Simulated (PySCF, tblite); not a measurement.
# C2H14N2Si4: infrared bands, NMR shifts, electronic excitations and core binding energies in gas and solvents, part 3 of 4

tblite 0.8.0 and PySCF 2.14.0. Atoms count from 0. The steps go on from the part before.

**7. Nuclear shieldings: CAM-B3LYP/pcSseg-1**

Job settings and geometry (Å):

```
{"job": {"kind": "nmr", "xc": "CAM-B3LYP", "basis": "pcSseg-1", "pop": false}, "charge": 0, "multiplicity": 1}
Si    -2.334975    -1.734871     0.420189
N     -1.501124    -0.221881     0.162901
Si    -2.250606     1.348770     0.342940
C     -0.067627    -0.352400    -0.136981
C      0.852548    -0.194761     1.090051
Si     2.637903    -0.093912     0.476620
N      2.337667     0.630839    -1.085124
Si     0.656261     0.756975    -1.519764
H     -2.280938    -2.582931    -0.813299
H     -3.756840    -1.449473     0.767367
H     -1.697445    -2.527416     1.520722
H     -3.523281     1.158283     1.097132
H     -2.567874     2.003765    -0.965638
H     -1.351544     2.273055     1.101672
H      0.103103    -1.369121    -0.547518
H      0.619680     0.754738     1.603198
H      0.687030    -1.002043     1.822526
H      3.508258     0.748577     1.355164
H      3.285914    -1.442069     0.376186
H      3.082964     0.939115    -1.699277
H      0.117890     2.153598    -1.448912
H      0.362029     0.234769    -2.889588
```

Level: GIAO CAM-B3LYP/pcSseg-1 NMR shielding, non-relativistic, gas phase.

What it wrote:

```text
coarse grid: 19472 points
cycle   1  E = -1351.9240160523  dE =  5.719e-01  |g| = 5.816e-01  |ddm| = 4.234e+00
cycle   2  E = -1351.9117368856  dE =  1.228e-02  |g| = 6.545e-01  |ddm| = 9.374e-01
cycle   3  E = -1351.9994043802  dE = -8.767e-02  |g| = 6.775e-02  |ddm| = 5.470e-01
cycle   4  E = -1352.0003482740  dE = -9.439e-04  |g| = 2.996e-02  |ddm| = 9.669e-02
cycle   5  E = -1352.0005341433  dE = -1.859e-04  |g| = 8.029e-03  |ddm| = 3.142e-02
cycle   6  E = -1352.0005473819  dE = -1.324e-05  |g| = 1.941e-03  |ddm| = 8.091e-03
cycle   7  E = -1352.0005480836  dE = -7.017e-07  |g| = 7.830e-04  |ddm| = 2.578e-03
final grid: 167312 points
cycle   8  E = -1352.0461922228  dE = -1.576e-05  |g| = 3.395e-03  |ddm| = 1.391e-02
cycle   9  E = -1352.0461916326  dE =  5.901e-07  |g| = 3.825e-03  |ddm| = 6.792e-03
cycle  10  E = -1352.0461949651  dE = -3.333e-06  |g| = 3.716e-04  |ddm| = 3.376e-03
cycle  11  E = -1352.0461949877  dE = -2.258e-08  |g| = 1.424e-04  |ddm| = 3.829e-04
cycle  12  E = -1352.0461949922  dE = -4.476e-09  |g| = 5.159e-05  |ddm| = 1.810e-04
cycle  13  E = -1352.0461949928  dE = -5.803e-10  |g| = 9.362e-06  |ddm| = 5.211e-05
converged SCF energy = -1352.0461949928

GIAO shielding tensors (ppm)
atom      isotropic    diamagn.    paramagn.     s11        s22        s33       span
  0 Si     390.380     879.445    -489.065    336.439    360.220    474.481    138.042
  1 N      259.439     328.012     -68.574    228.686    248.269    301.361     72.675
  2 Si     399.078     879.440    -480.362    361.132    374.985    461.116     99.984
  3 C      139.440     250.755    -111.315    107.718    132.893    177.711     69.993
  4 C      168.889     252.979     -84.089    144.566    174.614    187.488     42.922
  5 Si     368.282     879.448    -511.166    330.402    350.534    423.908     93.506
  6 N      258.494     324.990     -66.496    233.889    239.231    302.362     68.473
  7 Si     375.656     881.256    -505.600    345.173    357.509    424.286     79.113
  8 H       26.853      29.358      -2.505     23.081     25.017     32.460      9.378
  9 H       26.719      28.949      -2.229     22.984     25.344     31.830      8.847
 10 H       26.686      29.715      -3.029     22.686     25.471     31.899      9.213
 11 H       26.830      29.419      -2.588     23.090     25.566     31.835      8.745
 12 H       26.805      29.469      -2.663     23.140     24.724     32.552      9.413
 13 H       26.584      30.431      -3.847     22.878     25.646     31.228      8.351
 14 H       28.733      35.383      -6.650     23.943     30.428     31.827      7.884
 15 H       29.883      33.369      -3.486     25.342     29.253     35.052      9.710
 16 H       29.951      32.237      -2.286     25.069     28.638     36.146     11.078
 17 H       26.489      28.106      -1.616     23.284     23.813     32.371      9.087
 18 H       26.586      28.784      -2.198     23.314     23.965     32.479      9.165
 19 H       31.708      29.017       2.691     22.517     27.355     45.253     22.736
 20 H       26.303      30.974      -4.672     22.246     25.617     31.045      8.799
 21 H       26.620      30.164      -3.543     23.367     24.600     31.894      8.528
```

It took 2.2 min on 1 thread of Arm Neoverse N1, shared host; peak memory 1.4 GiB.

In short: δ C3 43.0, C4 13.6, Si5 -24.9, Si7 -32.2, H20 5.03, H17 4.84 ppm.

**8. Core holes by ΔSCF: SCAN, X2C**

The job, as its differences from that of step 7:

```diff
@@ -1,2 +1,2 @@
-{"job": {"kind": "nmr", "xc": "CAM-B3LYP", "basis": "pcSseg-1", "pop": false}, "charge": 0, "multiplicity": 1}
+{"job": {"kind": "xps"}, "charge": 0, "multiplicity": 1}
 Si    -2.334975    -1.734871     0.420189
```

Method: delta-SCF UKS SCAN, pcX-2 on the ionised atom, pcseg-1 elsewhere, spin-free X2C.

What it wrote:

```text
ground state, core basis on atom 0 (Si), 240 functions
  cycle   1  E = -1354.27581212  |g| = 7.03e-01
  cycle   2  E = -1354.01911756  |g| = 1.21e+00
  cycle   3  E = -1354.38483645  |g| = 1.40e-01
  cycle   4  E = -1354.38929260  |g| = 6.79e-02
  cycle   5  E = -1354.39037757  |g| = 1.92e-02
  cycle   6  E = -1354.39046165  |g| = 7.87e-03
  cycle   7  E = -1354.39047253  |g| = 1.64e-03
  cycle   8  E = -1354.39047209  |g| = 5.92e-04
  cycle   9  E = -1354.39047565  |g| = 2.34e-04
  E(ground) = -1354.48847219 Eh
hole in Si 1s of atom 0
  cycle   1  E = -1285.45627670  |g| = 4.35e+00
  cycle   2  E = -1283.55633948  |g| = 2.63e+00
  cycle   3  E = -1272.05511935  |g| = 3.84e+00
  cycle   4  E = -1286.23563044  |g| = 6.96e-01
  cycle   5  E = -1286.34477873  |g| = 5.88e-01
  cycle   6  E = -1286.50348552  |g| = 1.55e-01
  cycle   7  E = -1286.51773353  |g| = 4.01e-02
  cycle   8  E = -1286.51857426  |g| = 1.48e-02
  cycle   9  E = -1286.51868703  |g| = 5.17e-03
  cycle  10  E = -1286.51870261  |g| = 1.70e-03
  cycle  11  E = -1286.51870242  |g| = 2.82e-04
  E(ion) = -1286.62471605 Eh   <S^2> = 0.7523   hole on atom = 1.000   binding energy = 1846.667 eV
hole in Si 2p of atom 0
  cycle   1  E = -1350.11624083  |g| = 1.24e+00
  cycle   2  E = -1348.24302128  |g| = 1.72e+00
  cycle   3  E = -1350.00550785  |g| = 8.77e-01
  cycle   4  E = -1350.41254501  |g| = 1.97e-01
  cycle   5  E = -1350.43173333  |g| = 1.69e-01
  cycle   6  E = -1350.44342139  |g| = 6.46e-02
  cycle   7  E = -1350.44538719  |g| = 1.71e-02
  cycle   8  E = -1350.44552788  |g| = 4.63e-03
  cycle   9  E = -1350.44553929  |g| = 1.23e-03
  cycle  10  E = -1350.44553928  |g| = 5.74e-04
  cycle  11  E = -1350.44554018  |g| = 1.57e-04
  E(ion) = -1350.55475466 Eh   <S^2> = 0.7518   hole on atom = 1.003   binding energy = 107.042 eV
  2p3/2 = 106.816 eV   2p1/2 = 107.440 eV
ground state, core basis on atom 1 (N), 229 functions
  cycle   1  E = -1354.30869520  |g| = 7.52e-02
  cycle   2  E = -1354.30874457  |g| = 1.79e-02
  cycle   3  E = -1354.30876960  |g| = 1.61e-02
  cycle   4  E = -1354.30884528  |g| = 4.46e-03
  cycle   5  E = -1354.30884969  |g| = 6.14e-04
  cycle   6  E = -1354.30884968  |g| = 2.66e-04
  E(ground) = -1354.44647788 Eh
hole in N 1s of atom 1
  cycle   1  E = -1338.73145729  |g| = 1.88e+00
  cycle   2  E = -1336.66354210  |g| = 2.69e+00
  cycle   3  E = -1339.19228405  |g| = 7.27e-01
  cycle   4  E = -1339.35610050  |g| = 4.81e-01
  cycle   5  E = -1339.46161453  |g| = 1.40e-01
  cycle   6  E = -1339.46968412  |g| = 4.24e-02
  cycle   7  E = -1339.47049685  |g| = 1.15e-02
  cycle   8  E = -1339.47055518  |g| = 3.76e-03
  cycle   9  E = -1339.47056571  |g| = 1.43e-03
  cycle  10  E = -1339.47056647  |g| = 7.38e-04
  cycle  11  E = -1339.47056568  |g| = 2.02e-04
  E(ion) = -1339.60642183 Eh   <S^2> = 0.7672   hole on atom = 1.000   binding energy = 403.818 eV
ground state, core basis on atom 3 (C), 229 functions
  cycle   1  E = -1354.29450913  |g| = 5.74e-02
  cycle   2  E = -1354.29447858  |g| = 1.91e-02
  cycle   3  E = -1354.29439276  |g| = 2.69e-02
  cycle   4  E = -1354.29455932  |g| = 3.15e-03
  cycle   5  E = -1354.29456209  |g| = 7.95e-04
  cycle   6  E = -1354.29456259  |g| = 1.51e-04
  E(ground) = -1354.43382764 Eh
hole in C 1s of atom 3
  cycle   1  E = -1343.00635105  |g| = 1.52e+00
  cycle   2  E = -1340.89238007  |g| = 2.51e+00
  cycle   3  E = -1343.43358795  |g| = 5.73e-01
  cycle   4  E = -1343.50432392  |g| = 4.54e-01
  cycle   5  E = -1343.59528159  |g| = 1.03e-01
  cycle   6  E = -1343.59975036  |g| = 1.61e-02
  cycle   7  E = -1343.59987525  |g| = 1.11e-02
  cycle   8  E = -1343.59994977  |g| = 4.89e-03
  cycle   9  E = -1343.59996696  |g| = 2.74e-03
  cycle  10  E = -1343.59997392  |g| = 1.58e-03
  cycle  11  E = -1343.59997487  |g| = 4.11e-04
  E(ion) = -1343.73755287 Eh   <S^2> = 0.7742   hole on atom = 1.000   binding energy = 291.060 eV
ground state, core basis on atom 4 (C), 229 functions
  cycle   1  E = -1354.29375395  |g| = 5.78e-02
  cycle   2  E = -1354.29370587  |g| = 2.16e-02
  cycle   3  E = -1354.29370187  |g| = 2.19e-02
  cycle   4  E = -1354.29382042  |g| = 1.52e-03
  cycle   5  E = -1354.29381860  |g| = 5.44e-04
  cycle   6  E = -1354.29381807  |g| = 9.76e-05
  E(ground) = -1354.43317344 Eh
hole in C 1s of atom 4
  cycle   1  E = -1343.05051629  |g| = 1.52e+00
  cycle   2  E = -1341.98326335  |g| = 2.05e+00
  cycle   3  E = -1343.55911650  |g| = 4.11e-01
  cycle   4  E = -1343.60073705  |g| = 2.79e-01
  cycle   5  E = -1343.63503117  |g| = 7.39e-02
  cycle   6  E = -1343.63707563  |g| = 2.53e-02
  cycle   7  E = -1343.63735403  |g| = 8.99e-03
  cycle   8  E = -1343.63739935  |g| = 2.89e-03
  cycle   9  E = -1343.63740271  |g| = 1.64e-03
  cycle  10  E = -1343.63740593  |g| = 8.60e-04
  cycle  11  E = -1343.63740654  |g| = 1.84e-04
  E(ion) = -1343.77587160 Eh   <S^2> = 0.7697   hole on atom = 1.000   binding energy = 290.000 eV
ground state, core basis on atom 5 (Si), 240 functions
  cycle   1  E = -1354.39157146  |g| = 2.88e-01
  cycle   2  E = -1354.39161096  |g| = 4.48e-02
  cycle   3  E = -1354.39155649  |g| = 3.78e-02
  cycle   4  E = -1354.39182256  |g| = 9.97e-03
  cycle   5  E = -1354.39184795  |g| = 2.08e-03
  cycle   6  E = -1354.39184984  |g| = 3.92e-04
  E(ground) = -1354.49009649 Eh
hole in Si 1s of atom 5
  cycle   1  E = -1285.46103230  |g| = 4.35e+00
  cycle   2  E = -1283.99987142  |g| = 2.56e+00
  cycle   3  E = -1281.12367305  |g| = 2.65e+00
  cycle   4  E = -1286.36111038  |g| = 5.46e-01
  cycle   5  E = -1286.38359349  |g| = 5.27e-01
  cycle   6  E = -1286.51857519  |g| = 9.00e-02
  cycle   7  E = -1286.52264052  |g| = 4.86e-02
  cycle   8  E = -1286.52367764  |g| = 1.80e-02
  cycle   9  E = -1286.52384313  |g| = 3.48e-03
  cycle  10  E = -1286.52384869  |g| = 1.05e-03
  cycle  11  E = -1286.52385119  |g| = 3.94e-04
  E(ion) = -1286.62959447 Eh   <S^2> = 0.7522   hole on atom = 1.000   binding energy = 1846.578 eV
hole in Si 2p of atom 5
  cycle   1  E = -1350.12057528  |g| = 1.24e+00
  cycle   2  E = -1348.56939826  |g| = 1.69e+00
  cycle   3  E = -1350.04543359  |g| = 8.52e-01
  cycle   4  E = -1350.42156608  |g| = 1.95e-01
  cycle   5  E = -1350.44151740  |g| = 1.37e-01
  cycle   6  E = -1350.45015902  |g| = 3.17e-02
  cycle   7  E = -1350.45056629  |g| = 1.65e-02
  cycle   8  E = -1350.45069403  |g| = 2.73e-03
  cycle   9  E = -1350.45069767  |g| = 6.30e-04
  cycle  10  E = -1350.45069877  |g| = 3.05e-04
  E(ion) = -1350.56011919 Eh   <S^2> = 0.7518   hole on atom = 1.003   binding energy = 106.940 eV
  2p3/2 = 106.708 eV   2p1/2 = 107.332 eV
ground state, core basis on atom 6 (N), 229 functions
  cycle   1  E = -1354.30866468  |g| = 7.49e-02
  cycle   2  E = -1354.30868645  |g| = 1.92e-02
  cycle   3  E = -1354.30871992  |g| = 1.69e-02
  cycle   4  E = -1354.30879634  |g| = 3.69e-03
  cycle   5  E = -1354.30879886  |g| = 6.29e-04
  cycle   6  E = -1354.30880073  |g| = 2.17e-04
  E(ground) = -1354.44630982 Eh
hole in N 1s of atom 6
  cycle   1  E = -1338.73861411  |g| = 1.87e+00
  cycle   2  E = -1335.96196940  |g| = 2.64e+00
  cycle   3  E = -1339.02822917  |g| = 9.02e-01
  cycle   4  E = -1339.32851151  |g| = 5.18e-01
  cycle   5  E = -1339.44994192  |g| = 1.62e-01
  cycle   6  E = -1339.46216075  |g| = 2.64e-02
  cycle   7  E = -1339.46248983  |g| = 1.27e-02
  cycle   8  E = -1339.46257189  |g| = 3.62e-03
  cycle   9  E = -1339.46257940  |g| = 1.45e-03
  cycle  10  E = -1339.46258024  |g| = 6.31e-04
  cycle  11  E = -1339.46258005  |g| = 2.42e-04
  E(ion) = -1339.59861422 Eh   <S^2> = 0.7653   hole on atom = 1.000   binding energy = 404.026 eV
ground state, core basis on atom 7 (Si), 240 functions
  cycle   1  E = -1354.39186964  |g| = 2.88e-01
  cycle   2  E = -1354.39193228  |g| = 4.26e-02
  cycle   3  E = -1354.39186883  |g| = 3.72e-02
  cycle   4  E = -1354.39207964  |g| = 1.19e-02
  cycle   5  E = -1354.39211177  |g| = 1.56e-03
  cycle   6  E = -1354.39211474  |g| = 2.59e-04
  E(ground) = -1354.49007095 Eh
hole in Si 1s of atom 7
  cycle   1  E = -1285.45970508  |g| = 4.35e+00
  cycle   2  E = -1284.00609087  |g| = 2.57e+00
  cycle   3  E = -1282.27460771  |g| = 2.19e+00
  cycle   4  E = -1286.19160659  |g| = 8.13e-01
  cycle   5  E = -1286.44756736  |g| = 4.00e-01
  cycle   6  E = -1286.52289560  |g| = 8.90e-02
  cycle   7  E = -1286.52675485  |g| = 3.21e-02
  cycle   8  E = -1286.52718526  |g| = 1.58e-02
  cycle   9  E = -1286.52729888  |g| = 3.59e-03
  cycle  10  E = -1286.52730591  |g| = 1.11e-03
  cycle  11  E = -1286.52730641  |g| = 3.98e-04
  E(ion) = -1286.63286042 Eh   <S^2> = 0.7523   hole on atom = 1.000   binding energy = 1846.489 eV
hole in Si 2p of atom 7
  cycle   1  E = -1350.11965538  |g| = 1.24e+00
  cycle   2  E = -1348.68809701  |g| = 1.66e+00
  cycle   3  E = -1350.17849069  |g| = 6.88e-01
  cycle   4  E = -1350.42733582  |g| = 2.06e-01
  cycle   5  E = -1350.44363791  |g| = 1.40e-01
  cycle   6  E = -1350.45292414  |g| = 2.84e-02
  cycle   7  E = -1350.45328052  |g| = 1.37e-02
  cycle   8  E = -1350.45336532  |g| = 3.67e-03
  cycle   9  E = -1350.45336994  |g| = 1.42e-03
  cycle  10  E = -1350.45337085  |g| = 3.63e-04
  E(ion) = -1350.56243152 Eh   <S^2> = 0.7518   hole on atom = 1.002   binding energy = 106.877 eV
  2p3/2 = 106.647 eV   2p1/2 = 107.271 eV
```

Wall time 6.9 min (1 thread of Arm Neoverse N1, shared host); peak memory 0.74 GiB.

Binding energies by hole, beside the orbital energy of the ground state; the difference holds orbital relaxation and, for a density functional, its self-interaction error:

| hole | stands for | environment | ΔSCF (eV; 2p as the shell's mean) | −ε (eV) | ⟨S²⟩ |
| --- | --- | --- | --- | --- | --- |
| Si1s on Si0 | Si0, Si2 | silicon bonded to N, 3 H | 1846.67 | 1793.6 | 0.752 |
| Si2p on Si0 | Si0, Si2 | silicon bonded to N, 3 H | 107.02 | 96.4 | 0.752 |
| N1s on N1 | N1 | nitrogen bonded to C, 2 Si | 403.82 | 385.7 | 0.767 |
| C1s on C3 | C3 | sp3 CH bonded to N and Si | 291.06 | 274.8 | 0.774 |
| C1s on C4 | C4 | sp3 CH2 bonded to Si | 290.00 | 273.6 | 0.770 |
| Si1s on Si5 | Si5 | silicon bonded to C, N, 2 H, in a 5-membered ring | 1846.58 | 1793.5 | 0.752 |
| Si2p on Si5 | Si5 | silicon bonded to C, N, 2 H, in a 5-membered ring | 106.92 | 96.3 | 0.752 |
| N1s on N6 | N6 | nitrogen bonded to 2 Si, H, in a 5-membered ring | 404.03 | 385.5 | 0.765 |
| Si1s on Si7 | Si7 | silicon bonded to C, N, 2 H, in a 5-membered ring | 1846.49 | 1793.5 | 0.752 |
| Si2p on Si7 | Si7 | silicon bonded to C, N, 2 H, in a 5-membered ring | 106.86 | 96.3 | 0.752 |

Each hole run stands for the others of its class of like atoms.

With the spin-orbit splitting: Si0 2p3/2 106.82, 2p1/2 107.44 eV; Si5 2p3/2 106.71, 2p1/2 107.33 eV; Si7 2p3/2 106.65, 2p1/2 107.27 eV. The table gives each 2p level as the mean over the whole 2p shell (two parts 2p3/2, one part 2p1/2), which differs a little from the single hole in the log.

(Continued in part 4 of 4.)
